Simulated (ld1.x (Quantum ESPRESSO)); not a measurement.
**Pseudopotential generation for selenium: PAW, PBE**

Do these settings give a usable potential? It is generated, then checked for transferability, scattering, ghosts and hardness.

The numbers are computed with ld1.x (Quantum ESPRESSO) 7.5 (PBE, scalar-relativistic, spin-unpolarised reference atom).

### Step 1. Settings

The settings as typed:

| Property | Result |
| --- | --- |
| element | selenium (Se, Z = 34) |
| type | PAW |
| frozen core | [Ar] |
| valence charge | 16 |
| reference configuration | 3d10 4s2 4p4 |
| partial waves | 4s (bound): rcut 1.15, rcutus 1.55 bohr; 4s channel at 1.3 Ry: rcut 1.15, rcutus 1.55 bohr; 4p (bound): rcut 1.65, rcutus 1.85 bohr; 4p channel at 0.2 Ry: rcut 1.65, rcutus 1.85 bohr; 3d (bound): rcut 0.70, rcutus 0.90 bohr; 3d channel at -3.05 Ry: rcut 0.70, rcutus 0.90 bohr |
| local potential | all-electron potential smoothed inside 0.90 bohr (lloc = -1) |
| core correction | Bessel-smoothed model core, default radius (core density twice the valence density) |
| augmentation charge | PSQ, radius 0.75 bohr |

The nodes and maxima of the atom's own shells, from an earlier all-electron run, set the scale for the radii.

All-electron outer shells of the reference configuration (PBE, scalar-relativistic, ld1.x):

| shell | level (eV) | outermost node (bohr) | outermost maximum (bohr) |
| --- | --- | --- | --- |
| 3s | -213.51 | 0.24 | 0.50 |
| 3p | -152.98 | 0.21 | 0.50 |
| 3d | -53.12 | – | 0.45 |
| 4s | -17.29 | 0.70 | 1.51 |
| 4p | -6.51 | 0.74 | 1.82 |

### Step 2. Generation

File Se.in:

```
 &input
   title='Se', zed=34., rel=1, dft='PBE', iswitch=3,
   config='[Ar] 3d10 4s2 4p4',
   nld=3, rlderiv=2.00, eminld=-6.0, emaxld=5.0, deld=0.02
 /
 &inputp
   pseudotype=3, lpaw=.true., tm=.true., lloc=-1, rcloc=0.90,
   nlcc=.true., new_core_ps=.true.,
   which_augfun='PSQ', rmatch_augfun=0.75,
   file_pseudopw='Se.UPF', file_wfcaegen='ae.wfc', file_wfcncgen='nc.wfc', file_beta='beta', file_chi='chi', file_wfcusgen='us.wfc'
 /
6
4S  1  0   2.00   0.00  1.15  1.55  0.0
4S  1  0   0.00   1.30  1.15  1.55  0.0
4P  2  1   4.00   0.00  1.65  1.85  0.0
4P  2  1   0.00   0.20  1.65  1.85  0.0
3D  3  2  10.00   0.00  0.70  0.90  0.0
3D  3  2   0.00  -3.05  0.70  0.90  0.0
 &test
   configts(1)='3d10 4s2 4p4'
 /
```

Launch:

```
$ ld1.x < Se.in > Se.out
```

Output in Se.out (without the banner and most projector matrices):

```text
     Program LD1 v.7.5
     --------------------------- All-electron run ----------------------------

     Se
     scalar relativistic calculation

     atomic number is 34.00
     dft =PBE   lsd =0 sic =0 latt =0  beta=0.20 tr2=1.0E-14
     Exchange-correlation= PBE
                           (   1   4   3   4   0   0   0)
     mesh =1211 r(mesh) =  99.34906 a.u. xmin = -7.00 dx = 0.01250
     1 Ry =  13.60569312 eV, c = 137.03599908

     n l     nl                  e(Ry)          e(Ha)          e(eV)
     1 0     1S 1( 2.00)      -919.1109      -459.5554    -12505.1404
     2 0     2S 1( 2.00)      -118.1270       -59.0635     -1607.1992
     2 1     2P 1( 6.00)      -103.8987       -51.9494     -1413.6139
     3 0     3S 1( 2.00)       -15.6929        -7.8465      -213.5132
     3 1     3P 1( 6.00)       -11.2438        -5.6219      -152.9802
     3 2     3D 1(10.00)        -3.9046        -1.9523       -53.1252
     4 0     4S 1( 2.00)        -1.2706        -0.6353       -17.2871
     4 1     4P 1( 4.00)        -0.4786        -0.2393        -6.5114

     final scf error:  7.2E-15 reached in  37 iterations

     Etot =   -4859.930912 Ry,   -2429.965456 Ha,  -66122.728588 eV

     Ekin =    4959.210068 Ry,    2479.605034 Ha,   67473.490323 eV
     Encl =  -11716.142983 Ry,   -5858.071491 Ha, -159406.246009 eV
     Eh   =    2072.608841 Ry,    1036.304420 Ha,   28199.279851 eV
     Exc  =    -175.606838 Ry,     -87.803419 Ha,   -2389.252753 eV

     normalization and overlap integrals

     s(1S/1S) =  1.000000  <r> =   0.0441  <r2> =    0.0026  r(max) =   0.0287
     s(2S/2S) =  1.000000  <r> =   0.1959  <r2> =    0.0453  r(max) =   0.1651
     s(2P/2P) =  1.000000  <r> =   0.1711  <r2> =    0.0359  r(max) =   0.1318
     s(3S/3S) =  1.000000  <r> =   0.5740  <r2> =    0.3794  r(max) =   0.5021
     s(3P/3P) =  1.000000  <r> =   0.5896  <r2> =    0.4078  r(max) =   0.5021
     s(3D/3D) =  1.000000  <r> =   0.6306  <r2> =    0.4978  r(max) =   0.4544
     s(4S/4S) =  1.000000  <r> =   1.7954  <r2> =    3.7077  r(max) =   1.5085
     s(4P/4P) =  1.000000  <r> =   2.3024  <r2> =    6.2781  r(max) =   1.8196

     ------------------------ End of All-electron run ------------------------

     --------------------- Generating PAW atomic setup --------------------

      Generating local potential from pseudized AE potential:
      Matching radius rcloc =   0.9000

      Local pseudo, rcloc= 0.904 Estimated cut-off energy=    30.06 Ry

      Computing core charge for nlcc:

       r > 0.26 : true rho core
      Core charge pseudized with two Bessel functions
      Integrated core pseudo-charge :  15.37
      Wfc-us  4S rcutus= 1.566  Estimated cut-off energy=    18.35 Ry
      Wfc-us  4S rcutus= 1.566  Estimated cut-off energy=    23.13 Ry
      Wfc-us  4P rcutus= 1.866  Estimated cut-off energy=    21.62 Ry
      Wfc-us  4P rcutus= 1.866  Estimated cut-off energy=    22.88 Ry
      Wfc-us  3D rcutus= 0.904  Estimated cut-off energy=   143.45 Ry
      Wfc-us  3D rcutus= 0.904  Estimated cut-off energy=   150.12 Ry

     Required augmentation: PSQ   radius:    0.750000

     Q pseudized with Bessel functions
     Expected ecutrho=     743.4030 due to l1=  2   l2=  2

     Estimated PAW energy = -401.557922 Ryd

     The PAW screened D coefficients
     3.11458     3.02675     0.00000     0.00000     0.00000     0.00000
     3.02675     2.95892     0.00000     0.00000     0.00000     0.00000
     0.00000     0.00000     1.02515     0.91460     0.00000     0.00000
     0.00000     0.00000     0.91460     0.81744     0.00000     0.00000
     0.00000     0.00000     0.00000     0.00000    -5.92739    -3.26260
     0.00000     0.00000     0.00000     0.00000    -3.26260    -1.79173

     The PAW descreened D coefficients (US)
     2.39094     2.15324     0.00000     0.00000     0.00000     0.00000
     2.15324     1.95480     0.00000     0.00000     0.00000     0.00000
     0.00000     0.00000     2.58758     2.74034     0.00000     0.00000
     0.00000     0.00000     2.74034     3.46499     0.00000     0.00000
     0.00000     0.00000     0.00000     0.00000     6.96822     4.22637
     0.00000     0.00000     0.00000     0.00000     4.22637     2.54505

     ------------------- End of pseudopotential generation -------------------

     [... the all-electron block is printed once more ...]


     Computing logarithmic derivative in   1.99852
     Computing logarithmic derivative in   1.99852
     Computing the partial wave expansion
     R is outside the sphere for l=    0 j= 0.00
     R is outside the sphere for l=    0 j= 0.00
     R is outside the sphere for l=    1 j= 0.00
     R is outside the sphere for l=    1 j= 0.00
     R is outside the sphere for l=    2 j= 0.00
     R is outside the sphere for l=    2 j= 0.00

     ---------------------- Testing the pseudopotential ----------------------

     Se
     scalar relativistic calculation

     atomic number is 34.00   valence charge is 16.00
     dft = SLA  PW   PBX  PBC   lsd =0 sic =0 latt =0  beta=0.20 tr2=1.0E-14
     mesh =1211 r(mesh) =  99.34906 xmin = -7.00 dx = 0.01250

     n l     nl             e AE (Ry)        e PS (Ry)    De AE-PS (Ry)
     3 2     3D   1(10.00)       -3.90463       -3.90477        0.00014
     1 0     4S   1( 2.00)       -1.27058       -1.27060        0.00002
     2 1     4P   1( 4.00)       -0.47858       -0.47859        0.00001

     eps = 9.6E-15  iter =  9

     Etot =   -4859.930912 Ry,   -2429.965456 Ha,  -66122.728588 eV
     Etotps =  -401.558628 Ry,    -200.779314 Ha,   -5463.483468 eV

     Ekin =     416.398246 Ry,     208.199123 Ha,    5665.386758 eV
     Encl =    -871.390045 Ry,    -435.695023 Ha,  -11855.865543 eV
     Ehrt =     229.039779 Ry,     114.519889 Ha,    3116.244943 eV
     Ecxc =    -175.606609 Ry,     -87.803304 Ha,   -2389.249626 eV
     (Ecc =     -76.351814 Ry,     -38.175907 Ha,   -1038.819353 eV)

     ---------------------- End of pseudopotential test ----------------------
```

Wall time 1.8 s (1 thread of Neoverse-V2, shared host). (Generation and the later configuration tests together.)

Partial waves on a coarse radial grid (AE all-electron, PS pseudo):

```
r (bohr)   3d AE   3d PS    4p AE   4p PS
   0.093  0.1858  0.0146   0.1879  0.0067
   0.185  0.6337  0.1046   0.0585  0.0260
   0.278  1.0091  0.3019  -0.1641  0.0576
   0.370  1.2041  0.5678  -0.2908  0.0992
   0.463  1.2506  0.8276  -0.3040  0.1497
   0.555  1.2018  0.9963  -0.2370  0.2059
   0.648  1.1025  1.0393  -0.1253  0.2667
   0.740  0.9840  0.9761   0.0021  0.3282
   0.833  0.8608  0.8611   0.1312  0.3895
   0.925  0.7445  0.7445   0.2500  0.4475
   1.018  0.6370  0.6370   0.3563  0.5017
   1.110  0.5425  0.5425   0.4462  0.5497
   1.203  0.4590  0.4590   0.5215  0.5920
   1.295  0.3878  0.3878   0.5815  0.6271
   1.388  0.3262  0.3262   0.6287  0.6560
   1.480  0.2744  0.2744   0.6635  0.6782
   1.573  0.2300  0.2300   0.6879  0.6945
   1.665  0.1928  0.1928   0.7029  0.7051
   1.758  0.1612  0.1612   0.7101  0.7104
   1.850  0.1348  0.1348   0.7105  0.7105
   1.943  0.1125  0.1125   0.7053  0.7053
   2.035  0.0939  0.0939   0.6956  0.6956
   2.128  0.0783  0.0783   0.6821  0.6821
   2.220  0.0653  0.0653   0.6658  0.6658
   2.313  0.0543  0.0543   0.6471  0.6471
   2.405  0.0453  0.0453   0.6269  0.6269
```

### Step 3. Transferability test

File Se.test.in:

```
 &input
   title='Se', zed=34., rel=1, dft='PBE', iswitch=2,
   config='[Ar] 3d10 4s2 4p4'
 /
 &test
   file_pseudo='Se.UPF', nconf=8,
   configts(1)='3d10 4s2 4p4',
   configts(2)='3d10 4s2 4p3',
   configts(3)='3d10 4s2 4p2',
   configts(4)='3d10 4s2 4p1',
   configts(5)='3d10 4s2 4p4.3',
   configts(6)='3d9 4s2 4p4',
   configts(7)='3d9 4s2 4p5',
   configts(8)='3d10 4s1 4p4'
 /
```

Launch:

```
$ ld1.x < Se.test.in > Se.test.out
```

Se.test.out, the pseudopotential blocks:

```text
     ---------------------- Testing the pseudopotential ----------------------

     Se
     scalar relativistic calculation

     atomic number is 34.00   valence charge is 16.00
     dft =SLA  PW   PBX  PBC   lsd =0 sic =0 latt =0  beta=0.20 tr2=1.0E-14
     mesh =1211 r(mesh) =  99.34906 xmin = -7.00 dx = 0.01250

     n l     nl             e AE (Ry)        e PS (Ry)    De AE-PS (Ry)
     3 2     3D   1(10.00)       -3.90463       -3.90477        0.00014
     1 0     4S   1( 2.00)       -1.27058       -1.27060        0.00002
     2 1     4P   1( 4.00)       -0.47858       -0.47859        0.00001

     eps = 9.6E-15  iter =  9

     Etot =   -4859.930912 Ry,   -2429.965456 Ha,  -66122.728588 eV
     Etotps =  -401.558628 Ry,    -200.779314 Ha,   -5463.483468 eV

     Ekin =     416.398246 Ry,     208.199123 Ha,    5665.386758 eV
     Encl =    -871.390045 Ry,    -435.695023 Ha,  -11855.865543 eV
     Ehrt =     229.039779 Ry,     114.519889 Ha,    3116.244943 eV
     Ecxc =    -175.606609 Ry,     -87.803304 Ha,   -2389.249626 eV
     (Ecc =     -76.351814 Ry,     -38.175907 Ha,   -1038.819353 eV)

     ---------------------- End of pseudopotential test ----------------------

     ---------------------- Testing the pseudopotential ----------------------

     Se
     [...]
     n l     nl             e AE (Ry)        e PS (Ry)    De AE-PS (Ry)
     3 2     3D   1(10.00)       -4.67522       -4.67570        0.00048
     1 0     4S   1( 2.00)       -1.97407       -1.97412        0.00005
     2 1     4P   1( 3.00)       -1.13236       -1.13237        0.00002

     eps = 7.3E-15  iter = 14

     Etot =   -4859.133820 Ry,   -2429.566910 Ha,  -66111.883602 eV
     Etotps =  -400.761397 Ry,    -200.380698 Ha,   -5452.636581 eV
     dEtot_ae =       0.797092 Ry
     dEtot_ps =       0.797231 Ry,   Delta E=      -0.000140 Ry

     [...]
     ---------------------- End of pseudopotential test ----------------------

     ---------------------- Testing the pseudopotential ----------------------

     Se
     [...]
     n l     nl             e AE (Ry)        e PS (Ry)    De AE-PS (Ry)
     3 2     3D   1(10.00)       -5.57233       -5.57378        0.00145
     1 0     4S   1( 2.00)       -2.76610       -2.76619        0.00010
     2 1     4P   1( 2.00)       -1.87154       -1.87163        0.00008

     eps = 7.4E-15  iter = 16

     Etot =   -4857.638255 Ry,   -2428.819128 Ha,  -66091.535400 eV
     Etotps =  -399.265566 Ry,    -199.632783 Ha,   -5432.284763 eV
     dEtot_ae =       2.292657 Ry
     dEtot_ps =       2.293063 Ry,   Delta E=      -0.000405 Ry

     [...]
     ---------------------- End of pseudopotential test ----------------------

     ---------------------- Testing the pseudopotential ----------------------

     Se
     [...]
     n l     nl             e AE (Ry)        e PS (Ry)    De AE-PS (Ry)
     3 2     3D   1(10.00)       -6.57383       -6.57778        0.00396
     1 0     4S   1( 2.00)       -3.62504       -3.62522        0.00018
     2 1     4P   1( 1.00)       -2.67637       -2.67692        0.00055

     eps = 7.2E-15  iter = 24

     Etot =   -4855.369484 Ry,   -2427.684742 Ha,  -66060.667194 eV
     Etotps =  -396.996232 Ry,    -198.498116 Ha,   -5401.408902 eV
     dEtot_ae =       4.561428 Ry
     dEtot_ps =       4.562396 Ry,   Delta E=      -0.000968 Ry

     [...]
     ---------------------- End of pseudopotential test ----------------------

     ---------------------- Testing the pseudopotential ----------------------

     Se
     [...]
     n l     nl             e AE (Ry)        e PS (Ry)    De AE-PS (Ry)
     3 2     3D   1(10.00)       -3.70386       -3.70397        0.00011
     1 0     4S   1( 2.00)       -1.08231       -1.08233        0.00002
     2 1     4P   1( 4.30)       -0.30396       -0.30397        0.00001

     eps = 1.7E-15  iter = 11

     Etot =   -4860.047981 Ry,   -2430.023990 Ha,  -66124.321392 eV
     Etotps =  -401.675721 Ry,    -200.837861 Ha,   -5465.076601 eV
     dEtot_ae =      -0.117069 Ry
     dEtot_ps =      -0.117093 Ry,   Delta E=       0.000024 Ry

     [...]
     ---------------------- End of pseudopotential test ----------------------

     ---------------------- Testing the pseudopotential ----------------------

     Se
     [...]
     n l     nl             e AE (Ry)        e PS (Ry)    De AE-PS (Ry)
     3 2     3D   1( 9.00)       -5.56130       -5.59178        0.03048  !
     1 0     4S   1( 2.00)       -2.17655       -2.17933        0.00278
     2 1     4P   1( 4.00)       -1.26842       -1.27025        0.00183

     eps = 9.4E-15  iter = 19

     Etot =   -4855.220307 Ry,   -2427.610154 Ha,  -66058.637544 eV
     Etotps =  -396.832096 Ry,    -198.416048 Ha,   -5399.175722 eV
     dEtot_ae =       4.710605 Ry
     dEtot_ps =       4.726532 Ry,   Delta E=      -0.015927 Ry

     [...]
     ---------------------- End of pseudopotential test ----------------------

     ---------------------- Testing the pseudopotential ----------------------

     Se
     [...]
     n l     nl             e AE (Ry)        e PS (Ry)    De AE-PS (Ry)
     3 2     3D   1( 9.00)       -4.75108       -4.77770        0.02662  !
     1 0     4S   1( 2.00)       -1.43513       -1.43678        0.00165
     2 1     4P   1( 5.00)       -0.57288       -0.57395        0.00107

     eps = 9.6E-15  iter = 19

     Etot =   -4856.133039 Ry,   -2428.066519 Ha,  -66071.055886 eV
     Etotps =  -397.746449 Ry,    -198.873225 Ha,   -5411.616129 eV
     dEtot_ae =       3.797874 Ry
     dEtot_ps =       3.812179 Ry,   Delta E=      -0.014306 Ry

     [...]
     ---------------------- End of pseudopotential test ----------------------

     ---------------------- Testing the pseudopotential ----------------------

     Se
     [...]
     n l     nl             e AE (Ry)        e PS (Ry)    De AE-PS (Ry)
     3 2     3D   1(10.00)       -4.79328       -4.79439        0.00111
     1 0     4S   1( 1.00)       -2.03685       -2.03699        0.00015
     2 1     4P   1( 4.00)       -1.18268       -1.18275        0.00007

     eps = 7.0E-15  iter = 18

     Etot =   -4858.285861 Ry,   -2429.142930 Ha,  -66100.346523 eV
     Etotps =  -399.913208 Ry,    -199.956604 Ha,   -5441.096391 eV
     dEtot_ae =       1.645051 Ry
     dEtot_ps =       1.645420 Ry,   Delta E=      -0.000368 Ry

     [...]
     ---------------------- End of pseudopotential test ----------------------
```

Energies count from the reference configuration 3d10 4s2 4p4; the error is all-electron less pseudo.

| valence configuration | charge | ΔE all-electron (eV) | error AE − PS (meV) |
| --- | --- | --- | --- |
| 3d10 4s2 4p3 | +1 | 10.845 | -1.9 |
| 3d10 4s2 4p2 | +2 | 31.193 | -5.5 |
| 3d10 4s2 4p1 | +3 | 62.061 | -13 |
| 3d10 4s2 4p4.3 | -0.3 | -1.593 | +0.3 |
| 3d9 4s2 4p4 | +1 | 64.091 | -217 |
| 3d9 4s2 4p5 | 0 | 51.673 | -195 |
| 3d10 4s1 4p4 | +1 | 22.382 | -5.0 |

### Step 4. Scattering by logarithmic derivatives

Taken from the files of the generation run. The phase is arctan(r·u′/u) with u = r·R, unwrapped, with energies in Ry. A pole is an energy at which the radial function vanishes at the test radius. The pseudo phase is shifted by a multiple of π to meet the all-electron one at the reference energy. Levels narrower than the energy grid can be missing from the poles. The last column is the largest difference on the grid between −1 and +1 Ry.

| channel | radius (bohr) | reference (Ry) | poles AE | poles PS | window around the reference with phases within 0.05 rad (Ry) | largest difference near zero (rad) |
| --- | --- | --- | --- | --- | --- | --- |
| s | 2.00 | -1.27 | 0.91 | 0.91 | the whole range | 0.000 |
| p | 2.00 | -0.48 | 2.53 | 2.51 | below 4.8 | 0.000 |
| d | 2.00 | -3.90 | -3.86 | -3.86 | the whole range | 0.002 |

Phases (rad) along the scan:

```
E (Ry)    d AE    d PS    p AE    p PS
 -6.00   1.362   1.362   1.340   1.339
 -5.48   1.350   1.350   1.326   1.325
 -4.96   1.334   1.333   1.309   1.308
 -4.44   1.302   1.302   1.287   1.287
 -3.92  -1.065  -1.069   1.261   1.260
 -3.40  -1.793  -1.793   1.225   1.225
 -2.88  -1.830  -1.830   1.175   1.175
 -2.36  -1.860  -1.860   1.101   1.101
 -1.84  -1.893  -1.893   0.978   0.978
 -1.32  -1.936  -1.936   0.740   0.739
 -0.80  -1.993  -1.993   0.216   0.215
 -0.28  -2.078  -2.079  -0.584  -0.584
  0.24  -2.217  -2.218  -1.075  -1.076
  0.76  -2.474  -2.476  -1.301  -1.301
  1.28  -2.982  -2.987  -1.422  -1.422
  1.80  -3.678  -3.684  -1.498  -1.499
  2.32  -4.138  -4.142  -1.553  -1.554
  2.84  -4.370  -4.373  -1.595  -1.597
  3.36  -4.500  -4.502  -1.632  -1.636
  3.88  -4.582  -4.584  -1.666  -1.676
  4.40  -4.641  -4.642  -1.701  -1.723
  4.92  -4.686  -4.687  -1.738  -1.812
```

### Step 5. Cutoff and ghost test in a Bessel basis

This step uses the generator's waves and projectors in a separate script. Basis: spherical Bessel functions vanishing at 20 bohr, q² up to the cutoff; potential fixed at the reference.

All-electron valence levels (Ry): 4s -1.2706, 4p -0.4786, 3d -3.9046. The lowest levels of each channel (Ry) by cutoff; the last column sums, over occupied levels, occupation times the distance from the level at 400 Ry. A positive value at high cutoff is not a bound level.

| cutoff (Ry) | s #1 | s #2 | p #1 | d #1 | f #1 | Σ f·Δε (mRy) |
| --- | --- | --- | --- | --- | --- | --- |
| 8 | -1.2579 | -0.0336 | -0.4667 | 0.0645 | 0.1158 | 39764.3 |
| 15 | -1.2691 | -0.0344 | -0.4779 | 0.0608 | 0.1158 | 39660.2 |
| 25 | -1.2707 | -0.0346 | -0.4785 | 0.0092 | 0.1158 | 39138.9 |
| 40 | -6.8883 | -1.2705 | -0.4786 | -0.5180 | 0.1158 | 33866.2 |
| 55 | -9.9225 | -1.2706 | -0.4786 | -1.6605 | 0.1158 | 22441.0 |
| 90 | -11.3325 | -1.2706 | -0.4786 | -3.7057 | 0.1158 | 1989.0 |
| 120 | -11.4817 | -1.2706 | -0.4786 | -3.8958 | 0.1158 | 88.2 |
| 180 | -11.5090 | -1.2706 | -0.4786 | -3.9031 | 0.1158 | 14.8 |
| 200 | -11.5094 | -1.2706 | -0.4786 | -3.9040 | 0.1158 | 6.1 |
| 260 | -11.5097 | -1.2706 | -0.4786 | -3.9044 | 0.1158 | 1.9 |
| 300 | -11.5097 | -1.2706 | -0.4786 | -3.9045 | 0.1158 | 1.0 |
| 400 | -11.5097 | -1.2706 | -0.4786 | -3.9046 | 0.1158 | 0.0 |

The sum stays within 10 mRy from 200 Ry and within 1 mRy from 300 Ry. The sum leaves out empty levels, which can need more. Ghost test: ghost state, bound below the all-electron valence or empty levels of the same l: s at -156.6 eV.

### Step 6. Results

```
                                                quantity                      value
               cutoffs for 10 and 1 mRy, occupied levels          200 Ry and 300 Ry
                                            bound ghosts            s at -156.60 eV
                            largest test error (AE − PS)  -217 meV, for 3d9 4s2 4p4
largest phase difference near zero energy, channels read                  0.002 rad
         lowest eigenvalue of the overlap (Bessel basis)                  0.294 (s)
               density cutoff estimated by the generator                     743 Ry
```

What this shows: It has a bound ghost (s), a state that the atom doesn't have, and that rules the file out. The worst unpolarised test, 3d9 4s2 4p4, is off by 217 meV on 64.1 eV; by total energies transferability rates as poor. That test lies far up in energy; among those under 40 eV, nearer to bonding, the largest error is 5.5 meV. By its cutoff, 200 Ry for the looser tolerance, it is very hard. The slowest occupied level is 3d: taken alone it needs 200 Ry to come within 1 mRy, against 18 Ry for 4s. Near zero energy the phases of the channels with partial waves agree within 0.002 rad.
